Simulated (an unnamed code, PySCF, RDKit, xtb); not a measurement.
# CH2Ge3: a search for the lowest isomer, part 2 of 2

Given the formula CH2Ge3 and nothing else, which arrangement of the atoms is the most stable in the gas at 400 K, and what are its properties?

xtb, the unnamed code and PySCF; isolated molecules. The steps go on from the part before.

### 11 c070a at MP2/def2-TZVPP

input.yaml

```yaml
crystal:
  periodic: [false, false, false]
  atoms:
    - {symbol: C, position_ang: [-2.251377, -1.615751, 0.855063]}
    - {symbol: Ge, position_ang: [-0.327154, -1.756328, 1.370606]}
    - {symbol: Ge, position_ang: [0.614624, -3.736087, 0.384258]}
    - {symbol: Ge, position_ang: [-1.706643, -3.301697, -0.066296]}
    - {symbol: H, position_ang: [-2.515270, -0.772069, 0.200954]}
    - {symbol: H, position_ang: [-2.979114, -1.725916, 1.672106]}
basis:
  gaussian:
    orbitals: def2-TZVPP
correlation:
  method: mp2
  frozen_orbitals: {Ge: 9, C: 1, H: 0}
```

Started as:

```
$ dft run input.yaml --threads 2 --pin off --max-ram 4350MiB --events-out events.jsonl --progress --plain --runs-dir runs
```

Standard output, shortened:

```text
Warning: RAYON_NUM_THREADS=2 ignored (pool sized by the plan → 2); use --threads N
Functional definition: HF
  name "HF"
[...]
1319 factors; integrals over basis functions are off by at most 7.9e-4 eV
[...]
mean field -170482.32744783 eV, -6265.1099766358 hartree, gradient 2.9e-6 eV, S^2 0.000000; 0 other end points of the search recorded, 0 dependent functions left out; unrestricted orbitals would lower it
[...]
28 core orbitals not correlated: weight in the atoms' cores, before any rotation towards them, 1.000 or more for the frozen orbitals, at most 0.000 for the correlated occupied ones
reference -170482.32744783 eV, -6265.1099766358 hartree; 24, 24 occupied and 151, 151 virtual orbitals, 1319 factors
second order -24.51148691 eV of doubles, -0.00000000 eV of singles
Total energy: -170506.83893474 eV, -6266.0107571653 hartree
```

Wall time 6.9 s (2 threads of Arm Neoverse V2, shared host); peak memory 0.63 GiB.

### 12 c793a at CCSD(T)/def2-SVP

input.yaml

```yaml
crystal:
  periodic: [false, false, false]
  atoms:
    - symbol: C
      position_ang: [-2.153157, -1.677877, 0.305580]
    - symbol: Ge
      position_ang: [-2.331193, -1.200786, 2.175297]
    - symbol: Ge
      position_ang: [-2.356054, -3.502737, -0.313992]
    - symbol: Ge
      position_ang: [-0.821357, -2.972081, 1.489086]
    - symbol: H
      position_ang: [-2.131419, -0.869297, -0.442362]
    - symbol: H
      position_ang: [0.704403, -2.769091, 1.286135]
basis:
  gaussian:
    orbitals: def2-SVP
correlation:
  method: ccsd_t
  frozen_orbitals: {Ge: 9, C: 1, H: 0}
```

Started as:

```
$ dft run input.yaml --threads 2 --pin off --max-ram 4350MiB --events-out events.jsonl --progress --plain --runs-dir runs
```

Standard output, shortened:

```text
Warning: RAYON_NUM_THREADS=2 ignored (pool sized by the plan → 2); use --threads N
[... 2 set-up lines as earlier in the session ...]
[...]
1194 factors; integrals over basis functions are off by at most 1.4e-3 eV
[...]
mean field -170458.91309398 eV, -6264.2495150025 hartree, gradient 3.2e-6 eV, S^2 0.000000; 0 other end points of the search recorded, 0 dependent functions left out
28 core orbitals not correlated: weight in the atoms' cores, before any rotation towards them, 1.000 or more for the frozen orbitals, at most 0.000 for the correlated occupied ones
reference -170458.91309398 eV, -6264.2495150025 hartree; 24, 24 occupied and 68, 68 virtual orbitals, 1194 factors
second order -21.33757398 eV of doubles, -0.00000000 eV of singles
cycle   1  -20.31065757 eV  change     1.0e0 eV  update   1.4e-1
[...]
cycle  12  -21.22440902 eV  change    2.6e-5 eV  update   1.4e-5
perturbative correction -0.95960614 eV, -0.0352648753 hartree
Total energy: -170481.09710914 eV, -6265.0647625227 hartree
```

It took 8.7 s on 2 threads of Arm Neoverse V2, shared host.

For c070a, c491a the log finds that unrestricted Hartree-Fock orbitals lie lower, a sign to watch the closed-shell reference there.

### 13 The ranking

Energies in kcal/mol from c070a; G adds the thermal terms to the CCSD(T)/def2-SVP + MP2/def2-TZVPP - MP2/def2-SVP energy.

```csv
label,SMILES,spin,PBE0-D3(BJ)/def2-SVP,HF/def2-SVP,MP2/def2-SVP,CCSD(T)/def2-SVP + MP2/def2-TZVPP - MP2/def2-SVP,G,share at equilibrium,T1
c070a,[CH2]1[Ge]2[Ge][Ge]12 ‡,singlet,0.0,0.0,0.0,0.0,0.0,100.0 %,0.014
c491a,[CH]1[Ge]2[GeH][Ge]12 ‡,singlet,23.5,19.6,25.6,23.2,19.1,< 0.1 %,0.015
c793a,[CH]1[Ge][GeH][Ge]1 ‡,singlet,23.1,14.7,28.8,24.2,20.7,< 0.1 %,0.015
```

‡ marks the bonded skeleton alone, with all bonds drawn single: no Lewis structure was assigned that passes a check against the bond lengths.

Lowest found: c070a, `[CH2]1[Ge]2[Ge][Ge]12` ‡, a singlet of point group C2v. Bond lengths: C1–Ge2 1.997 Å, Ge2–Ge3 2.404 Å, C1–Ge4 1.997 Å, Ge2–Ge4 2.521 Å, Ge3–Ge4 2.404 Å, C1–H5 1.100 Å, C1–H6 1.100 Å. Some angles: C1–Ge2–Ge3 109.2°, C1–Ge2–Ge4 50.9°, Ge3–Ge2–Ge4 58.4°, Ge2–C1–Ge4 78.3°, Ge2–Ge3–Ge4 63.2°, C1–Ge4–Ge2 50.9°, C1–Ge4–Ge3 109.2°, Ge2–Ge4–Ge3 58.4°, Ge2–C1–H5 116.0°, Ge2–C1–H6 116.0°.

```xyz
6

C    -2.2514   -1.6158    0.8551
Ge   -0.3272   -1.7563    1.3706
Ge    0.6146   -3.7361    0.3843
Ge   -1.7066   -3.3017   -0.0663
H    -2.5153   -0.7721    0.2010
H    -2.9791   -1.7259    1.6721
```

‡ marks the bonded skeleton alone, with all bonds drawn single: no Lewis structure was assigned that passes a check against the bond lengths.

### 14 Density, orbitals and dipole (PBE0/def2-TZVPD)

input.yaml

```yaml
crystal:
  periodic: [false, false, false]
  atoms:
    - {symbol: C, position_ang: [-2.251377, -1.615751, 0.855063]}
    - {symbol: Ge, position_ang: [-0.327154, -1.756328, 1.370606]}
    - {symbol: Ge, position_ang: [0.614624, -3.736087, 0.384258]}
    - {symbol: Ge, position_ang: [-1.706643, -3.301697, -0.066296]}
    - {symbol: H, position_ang: [-2.515270, -0.772069, 0.200954]}
    - {symbol: H, position_ang: [-2.979114, -1.725916, 1.672106]}
basis:
  gaussian:
    orbitals: def2-TZVPD
hamiltonian:
  xc: pbe0
output: {forces: true, orbitals: {seedname: orbitals}}
```

Started as:

```
$ dft run input.yaml --threads 2 --pin off --max-ram 4350MiB --events-out events.jsonl --progress --plain --runs-dir runs
```

Standard output, shortened:

```text
Warning: RAYON_NUM_THREADS=2 ignored (pool sized by the plan → 2); use --threads N
[... 2 set-up lines as earlier in the session ...]
[...]
1554 factors; their error is unknown
[...]
mean field -170601.84045517 eV, -6269.5019986468 hartree, gradient 2.7e-5 eV, S^2 0.000000; 0 other end points of the search recorded, 0 dependent functions left out
[...]
reference -170601.84048507 eV, -6269.5019997457 hartree; 52, 52 occupied and 165, 165 virtual orbitals, 1554 factors
[...]
Atom 1 at    -0.327154    -1.756328     1.370606 Å, force    -0.061782    -0.066167    -0.062144 eV/Å
Atom 2 at     0.614624    -3.736087     0.384258 Å, force    -0.017496     0.012552     0.002437 eV/Å
Atom 3 at    -1.706643    -3.301697    -0.066296 Å, force     0.059516     0.067754     0.062921 eV/Å
Atom 4 at    -2.515270    -0.772069     0.200954 Å, force     0.085447    -0.257383     0.195055 eV/Å
Atom 5 at    -2.979114    -1.725916     1.672106 Å, force     0.224470     0.028418    -0.245768 eV/Å
Dipole moment:    -0.277381     0.205190     0.045558 e Å
```

It took 11 s on 2 threads of Arm Neoverse V2, shared host; peak memory 0.88 GiB.

### 15 Frequencies after a tight-binding relaxation (GFN2-xTB)

start.xyz

```xyz
6
c070a
C     -2.251377    -1.615751     0.855063
Ge    -0.327154    -1.756328     1.370606
Ge     0.614624    -3.736087     0.384258
Ge    -1.706643    -3.301697    -0.066296
H     -2.515270    -0.772069     0.200954
H     -2.979114    -1.725916     1.672106
```

Started as:

```
$ xtb start.xyz --gfn 2 --ohess tight
```

Standard output, shortened:

```text
[...]
         ::                     SUMMARY                     ::
         :::::::::::::::::::::::::::::::::::::::::::::::::::::
         :: total energy              -8.915394374821 Eh    ::
         :: gradient norm              0.000290384768 Eh/a0 ::
         :: HOMO-LUMO gap              1.298681036725 eV    ::
         ::.................................................::
         :: SCC energy                -8.966689055473 Eh    ::
         :: -> isotropic ES           -0.005468377478 Eh    ::
         :: -> anisotropic ES         -0.001004285423 Eh    ::
         :: -> anisotropic XC          0.001931267842 Eh    ::
         :: -> dispersion             -0.005138405818 Eh    ::
         :: repulsion energy           0.051294680652 Eh    ::
         :: add. restraining           0.000000000000 Eh    ::
         :: total charge               0.000000000000 e     ::
         :::::::::::::::::::::::::::::::::::::::::::::::::::::
[...]
          | TOTAL ENERGY               -8.915394374634 Eh   |
          | TOTAL ENTHALPY             -8.882679169099 Eh   |
          | TOTAL FREE ENERGY          -8.921177092616 Eh   |
          | GRADIENT NORM               0.000290400843 Eh/α |
[...]
```

### 16 Electronic excitations (TD-PBE0/def2-SVPD)

An in-house driver calls PySCF's response routines at TD-PBE0/def2-SVPD; it has no typed input.

Standard output:

```text
coarse grid: 32376 points
cycle   1  E = -6268.6391235982  dE = -1.506e+00  |g| = 5.474e-01  |ddm| = 3.337e+00
cycle   2  E = -6268.5755753929  dE =  6.355e-02  |g| = 7.119e-01  |ddm| = 1.244e+00
cycle   3  E = -6268.6596138899  dE = -8.404e-02  |g| = 2.243e-01  |ddm| = 9.074e-01
cycle   4  E = -6268.6785437704  dE = -1.893e-02  |g| = 2.120e-02  |ddm| = 3.194e-01
cycle   5  E = -6268.6786067287  dE = -6.296e-05  |g| = 1.377e-02  |ddm| = 4.630e-02
cycle   6  E = -6268.6786392244  dE = -3.250e-05  |g| = 9.477e-04  |ddm| = 2.037e-02
cycle   7  E = -6268.6786395504  dE = -3.260e-07  |g| = 3.746e-04  |ddm| = 2.271e-03
final grid: 61072 points
cycle   8  E = -6268.6785652871  dE =  3.705e-08  |g| = 5.356e-04  |ddm| = 2.514e-03
cycle   9  E = -6268.6785649643  dE =  3.227e-07  |g| = 1.082e-03  |ddm| = 2.515e-03
cycle  10  E = -6268.6785653830  dE = -4.186e-07  |g| = 2.090e-04  |ddm| = 1.757e-03
cycle  11  E = -6268.6785653962  dE = -1.320e-08  |g| = 1.931e-05  |ddm| = 2.480e-04
cycle  12  E = -6268.6785653963  dE = -1.091e-10  |g| = 2.926e-06  |ddm| = 2.519e-05
converged SCF energy = -6268.6785653963

Static polarisability (au): isotropic 118.515, principal 81.193 133.674 140.678

Singlet excitations
state   eV       nm        f      main configurations
  1   2.2537    550.1   0.00000   H->L 0.98
  2   2.6935    460.3   0.00064   H-1->L 0.77, H->L+1 0.22
  3   2.9601    418.9   0.00000   H-1->L+1 0.98
  4   3.3449    370.7   0.02621   H->L+1 0.63, H-3->L 0.20, H-1->L 0.15
  5   3.6564    339.1   0.00035   H-1->L+2 1.00
  6   3.8031    326.0   0.01915   H->L+2 0.69, H-2->L 0.30
  7   4.3024    288.2   0.00079   H-2->L+1 0.99
  8   4.5441    272.8   0.09616   H-3->L 0.71, H->L+1 0.09, H-1->L+4 0.09

Triplet excitations (Tamm-Dancoff, eV): 1.9225 1.9466 2.1019
```

The roots found:

```csv
excited state,energy (eV),strength
1,2.254,0.0000
2,2.693,0.0006
3,2.960,0.0000
4,3.345,0.0262
5,3.656,0.0003
6,3.803,0.0192
7,4.302,0.0008
8,4.544,0.0962
```

### 17 NMR shieldings (GIAO PBE0/pcSseg-1)

An in-house driver calls PySCF's response routines at GIAO PBE0/pcSseg-1; it has no typed input.

Standard output:

```text
coarse grid: 32376 points
cycle   1  E = -6268.7149531760  dE = -1.697e+00  |g| = 1.363e+00  |ddm| = 3.042e+00
cycle   2  E = -6268.6162946010  dE =  9.866e-02  |g| = 1.351e+00  |ddm| = 1.404e+00
cycle   3  E = -6268.7661327293  dE = -1.498e-01  |g| = 3.975e-01  |ddm| = 1.217e+00
cycle   4  E = -6268.8133831701  dE = -4.725e-02  |g| = 1.493e-01  |ddm| = 6.311e-01
cycle   5  E = -6268.8198857855  dE = -6.503e-03  |g| = 2.899e-02  |ddm| = 1.881e-01
cycle   6  E = -6268.8200215894  dE = -1.358e-04  |g| = 7.024e-03  |ddm| = 3.518e-02
cycle   7  E = -6268.8200286526  dE = -7.063e-06  |g| = 1.592e-03  |ddm| = 6.079e-03
final grid: 61072 points
cycle   8  E = -6268.8199663565  dE =  1.285e-07  |g| = 1.842e-03  |ddm| = 4.698e-03
cycle   9  E = -6268.8199653187  dE =  1.038e-06  |g| = 2.716e-03  |ddm| = 5.679e-03
cycle  10  E = -6268.8199671741  dE = -1.855e-06  |g| = 7.946e-04  |ddm| = 3.857e-03
cycle  11  E = -6268.8199673816  dE = -2.075e-07  |g| = 9.714e-05  |ddm| = 1.002e-03
cycle  12  E = -6268.8199673842  dE = -2.536e-09  |g| = 6.567e-06  |ddm| = 1.001e-04
cycle  13  E = -6268.8199673841  dE =  1.091e-11  |g| = 3.894e-06  |ddm| = 8.090e-06
converged SCF energy = -6268.8199673841

GIAO shielding tensors (ppm)
atom      isotropic    diamagn.    paramagn.     s11        s22        s33       span
  0 C       -2.903     254.745    -257.648   -304.189    138.003    157.476    461.666
  1 Ge     577.072    2757.893   -2180.821   -726.117    656.433   1800.901   2527.018
  2 Ge     251.319    2755.554   -2504.234  -1687.253   -296.868   2738.079   4425.331
  3 Ge     576.872    2757.250   -2180.377   -726.407    656.133   1800.891   2527.299
  4 H       21.491      30.717      -9.226      7.552     25.397     31.523     23.971
  5 H       21.491      28.674      -7.183      7.553     25.397     31.523     23.970
```

Isotropic shieldings (absolute, not shifts):

| atoms | shielding (ppm) |
| --- | --- |
| C1 | -2.9 |
| Ge2 | 577.1 |
| Ge3 | 251.3 |
| Ge4 | 576.9 |
| H5 | 21.49 |
| H6 | 21.49 |

### 18 The cation at the same geometry (PBE0/def2-TZVPD)

input.yaml, as its differences from that of step 14:

```diff
@@ -1 +1,4 @@
+basis:
+  gaussian:
+    orbitals: def2-TZVPD
 crystal:
@@ -9,7 +12,7 @@
     - {symbol: H, position_ang: [-2.979114, -1.725916, 1.672106]}
-basis:
-  gaussian:
-    orbitals: def2-TZVPD
+total_charge: 1
+magnetization:
+  spin_polarized: true
+  initial_magnetization: 1
 hamiltonian:
   xc: pbe0
-output: {forces: true, orbitals: {seedname: orbitals}}
```

Started as:

```
$ dft run input.yaml --threads 2 --pin off --max-ram 4350MiB --events-out events.jsonl --progress --plain --runs-dir runs
```

Standard output, shortened:

```text
Warning: RAYON_NUM_THREADS=2 ignored (pool sized by the plan → 2); use --threads N
[... 2 set-up lines as earlier in the session ...]
[...]
1554 factors; their error is unknown
[...]
mean field -170593.92565093 eV, -6269.2111349559 hartree, gradient 9.8e-6 eV, S^2 0.753345; 5 other end points of the search recorded, 0 dependent functions left out
reference -170593.92568015 eV, -6269.2111360294 hartree; 52, 51 occupied and 165, 166 virtual orbitals, 1554 factors
Total energy: -170593.92568015 eV, -6269.2111360294 hartree
```

It took 69 s on 2 threads of Arm Neoverse V2, shared host; peak memory 1.7 GiB.

Difference from the parent: 7.91 eV.

### 19 The anion at the same geometry (PBE0/def2-TZVPD)

input.yaml, as its differences from that of step 18:

```diff
@@ -1,4 +1 @@
-basis:
-  gaussian:
-    orbitals: def2-TZVPD
 crystal:
@@ -12,3 +9,6 @@
     - {symbol: H, position_ang: [-2.979114, -1.725916, 1.672106]}
-total_charge: 1
+basis:
+  gaussian:
+    orbitals: def2-TZVPD
+total_charge: -1
 magnetization:
@@ -17,2 +17,4 @@
 hamiltonian:
-  xc: pbe0
+  xc: {name: PBE0}
+scf:
+  lower_state_search: off
```

Started as:

```
$ dft run input.yaml --threads 2 --pin off --max-ram 4350MiB --events-out events.jsonl --progress --plain --runs-dir runs
```

Standard output, shortened:

```text
Warning: RAYON_NUM_THREADS=2 ignored (pool sized by the plan → 2); use --threads N
[... 2 set-up lines as earlier in the session ...]
[...]
1554 factors; their error is unknown
[...]
mean field -170602.73123637 eV, -6269.5347342521 hartree, gradient 7.3e-6 eV, S^2 0.759343; 0 other end points of the search recorded, 0 dependent functions left out
reference -170602.73126832 eV, -6269.5347354261 hartree; 53, 52 occupied and 164, 165 virtual orbitals, 1554 factors
Total energy: -170602.73126832 eV, -6269.5347354261 hartree
Checks for a lower state left out: stability, starts, cluster_reference, orbital_swaps, neighbouring_geometries, increment
```

Wall time 11 s (2 threads of Arm Neoverse V2, shared host); peak memory 0.95 GiB.

Parent less the species with the added electron: 0.89 eV.

### 20 The triplet at the same geometry (PBE0/def2-TZVPD)

input.yaml

```yaml
crystal:
  periodic: [false, false, false]
  atoms:
    - symbol: C
      position_ang: [-2.251377, -1.615751, 0.855063]
    - symbol: Ge
      position_ang: [-0.327154, -1.756328, 1.370606]
    - symbol: Ge
      position_ang: [0.614624, -3.736087, 0.384258]
    - symbol: Ge
      position_ang: [-1.706643, -3.301697, -0.066296]
    - symbol: H
      position_ang: [-2.515270, -0.772069, 0.200954]
    - symbol: H
      position_ang: [-2.979114, -1.725916, 1.672106]
basis:
  gaussian:
    orbitals: def2-TZVPD
hamiltonian:
  xc: pbe0
magnetization:
  spin_polarized: true
  initial_magnetization: 2
```

Started as:

```
$ dft run input.yaml --threads 2 --pin off --max-ram 4350MiB --events-out events.jsonl --progress --plain --runs-dir runs
```

Standard output, shortened:

```text
Warning: RAYON_NUM_THREADS=2 ignored (pool sized by the plan → 2); use --threads N
[... 2 set-up lines as earlier in the session ...]
[...]
1554 factors; their error is unknown
[...]
mean field -170599.93367571 eV, -6269.4319257939 hartree, gradient 5.2e-6 eV, S^2 2.022696; 8 other end points of the search recorded, 0 dependent functions left out
reference -170599.93370771 eV, -6269.4319269700 hartree; 53, 51 occupied and 164, 166 virtual orbitals, 1554 factors
Total energy: -170599.93370771 eV, -6269.4319269700 hartree
```

It took 1.7 min on 2 threads of Arm Neoverse V2, shared host; peak memory 1.7 GiB.

It lies 1.91 eV above the singlet.

### 21 Outcome

This closing draws on all 2 parts.

```
                                                       quantity                                                                                value
                                         lowest structure found                                                [CH2]1[Ge]2[Ge][Ge]12 ‡, singlet, C2v
                                                  next finalist                          [CH]1[Ge]2[GeH][Ge]12 ‡, singlet, 19.1 kcal/mol higher in G
                      share at equilibrium, among the finalists                                                                              100.0 %
                                                         funnel  59 starts, 26 minima at GFN2-xTB, 18 screening runs, 2 rescued, 3 relaxed, 3 ranked
harmonic wavenumbers, lowest and highest (PBE0-D3(BJ)/def2-SVP)                                                                    147 and 3196 cm⁻¹
                            rotational constants, same geometry                                                       0.07251, 0.06103, 0.03336 cm⁻¹
                                dipole moment (PBE0/def2-TZVPD)                                                                               1.67 D
                                  HOMO energy (PBE0/def2-TZVPD)                                                                             -6.16 eV
                                  LUMO energy (PBE0/def2-TZVPD)                                                                             -2.52 eV
                                HOMO–LUMO gap (PBE0/def2-TZVPD)                                                                              3.63 eV
                          lowest excitation (TD-PBE0/def2-SVPD)                                                                  2.25 eV (f = 0.000)
                   strongest of the states computed, same level                                                                  4.54 eV (f = 0.096)
            lowest triplet excitation, same level, Tamm-Dancoff                                                                              1.92 eV
                                     vertical ionisation energy                                                                              7.91 eV
                                     vertical electron affinity                                                                              0.89 eV
                                  vertical triplet less singlet                                                                             +1.91 eV
```

In words: The lowest structure found is `[CH2]1[Ge]2[Ge][Ge]12` ‡. The margin of 19.1 kcal/mol over the next finalist is beyond the usual error of the last level; it says nothing of structures that weren't ranked. PBE0-D3(BJ)/def2-SVP, HF/def2-SVP and MP2/def2-SVP already put its bonding pattern lowest among the structures in one piece. 2 minima inside the window were never screened. The search is not exhaustive (a finite list of starts, one conformer a finalist), so a lower isomer can't be ruled out. Patterns outside the rules of the enumeration were met only by chance.

‡ marks the bonded skeleton alone, with all bonds drawn single: no Lewis structure was assigned that passes a check against the bond lengths.
